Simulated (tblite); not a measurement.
# C3H10N2Si2: the cost of one run

The runs use tblite 0.8.0 and PySCF 2.14.0, with density-fitted response routines of our own; the level of theory stands in each step. All values are computed, except where a source is named. Atoms count from 0, in the outputs and in this text.

## 1. The starting structure

17 atoms, charge 0, multiplicity 1; geometry from: force field or distance geometry start.

Bonds of the start (Å): C0–C1 1.32, C1–C2 1.51, C1–Si3 1.85, Si3–N4 1.78, N4–Si5 1.79, Si5–N6 1.80, N6–Si3 1.78, C0–H7 1.08, C0–H8 1.10, C2–H9 1.13, C2–H10 1.09, C2–H11 1.12, Si3–H12 1.47, N4–H13 1.06, Si5–H14 1.45, Si5–H15 1.46, N6–H16 1.04.

## 2. Geometry optimisation with GFN2-xTB

What the job is given:

```
{"job": {"kind": "relax", "xc": "GFN2-xTB", "basis": "xTB"}, "charge": 0, "multiplicity": 1}
C     -2.412600     0.654900    -0.034100
C     -1.291500     0.024900     0.246800
C     -1.286100    -1.453700     0.535700
Si     0.299400     0.966700     0.308600
N      1.211300     0.758000    -1.209600
Si     2.206100    -0.442500    -0.338200
N      1.620200     0.209900     1.238900
H     -3.377800     0.166100    -0.079400
H     -2.309100     1.735800    -0.219700
H     -2.299700    -1.675900     0.972400
H     -0.482900    -1.763800     1.210800
H     -1.226700    -1.947900    -0.465400
H      0.058700     2.385700     0.603100
H      1.735100     1.637600    -1.488200
H      3.637000    -0.321300    -0.550600
H      1.613300    -1.764300    -0.506100
H      2.298200     0.841700     1.713500
```

On the command line:

```bash
$ OMP_NUM_THREADS=1 python probes_run.py task.json out
```

The driver reads the jobs from task.json and runs them one after another.

**Question.** How long does this first job take on 1 thread of Arm Neoverse V1, shared host, and how much memory does it need?

About 1.2 s, with a peak of 0.18 GiB.
